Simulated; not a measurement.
# PbWN3: the cost of one run

Program: an electronic-structure code. Level of theory: DFT PBE, scalar-relativistic, plane waves, PAW. These are calculated values, not measurements.

2 further runs of the same task are left out: 2 set aside as unsound or not needed.

**1. The starting structure**

The structure is cubic, space group Pm-3m (No. 221). The conventional cell has a = 4.365 Å, b = 4.365 Å, c = 4.365 Å, α = 90.00°, β = 90.00°, γ = 90.00°. Pb (site symmetry m-3m) has 6 N at 2.18 Å as nearest neighbours. Around W (site symmetry m-3m) lie 12 N at 3.09 Å. N (site symmetry 4/mmm) has 2 Pb at 2.18 Å and 4 W at 3.09 Å as nearest neighbours.

Structure file:

```xyz
5
Lattice="4.3652 0.0000 0.0000 0.0000 4.3652 0.0000 0.0000 0.0000 4.3652" Properties=species:S:1:pos:R:3 pbc="T T T"
Pb    2.1826    2.1826    2.1826
W     0.0000    0.0000    0.0000
N     2.1826    2.1826    0.0000
N     0.0000    2.1826    2.1826
N     2.1826    0.0000    2.1826
```

A structure generator made this guess: species swapped into a database cell of Ca3GeO (Pm-3m, No. 221), with N on the Ca sites, W on the Ge sites and Pb on the O sites. The dimensions are guesses.

**2. Probe: one point on a coarse mesh**

File input.yaml:

```yaml
crystal:
  lattice:
    - [4.36519006, 0.0, 0.0]
    - [0.0, 4.36519006, 0.0]
    - [0.0, 0.0, 4.36519006]
  atoms:
    - { symbol: Pb, position: [0.5, 0.5, 0.5] }
    - { symbol: W, position: [0.0, 0.0, 0.0] }
    - { symbol: "N", position: [0.5, 0.5, 0.0] }
    - { symbol: "N", position: [0.0, 0.5, 0.5] }
    - { symbol: "N", position: [0.5, 0.0, 0.5] }
basis:
  ecutwfc: 420
kpoints:
  mp_grid: { grid: [4, 4, 4] }
hamiltonian:
  xc: pbe
scf:
  occupations: { method: gaussian, width: 0.1 }
  lower_state_search: "off"
output:
  forces: true
  stress: true
  eigenvalues: true
```

Command:

```
$ dft run input.yaml --threads 1 --pin off --max-ram 2048MiB --backend cpu --events-out ev --progress --plain --runs-dir out
```

**Question.** How long does this run take on 1 thread of Arm Neoverse V1, shared host, and how much memory does it need?

About 2.2 s, with a peak of 0.33 GiB.
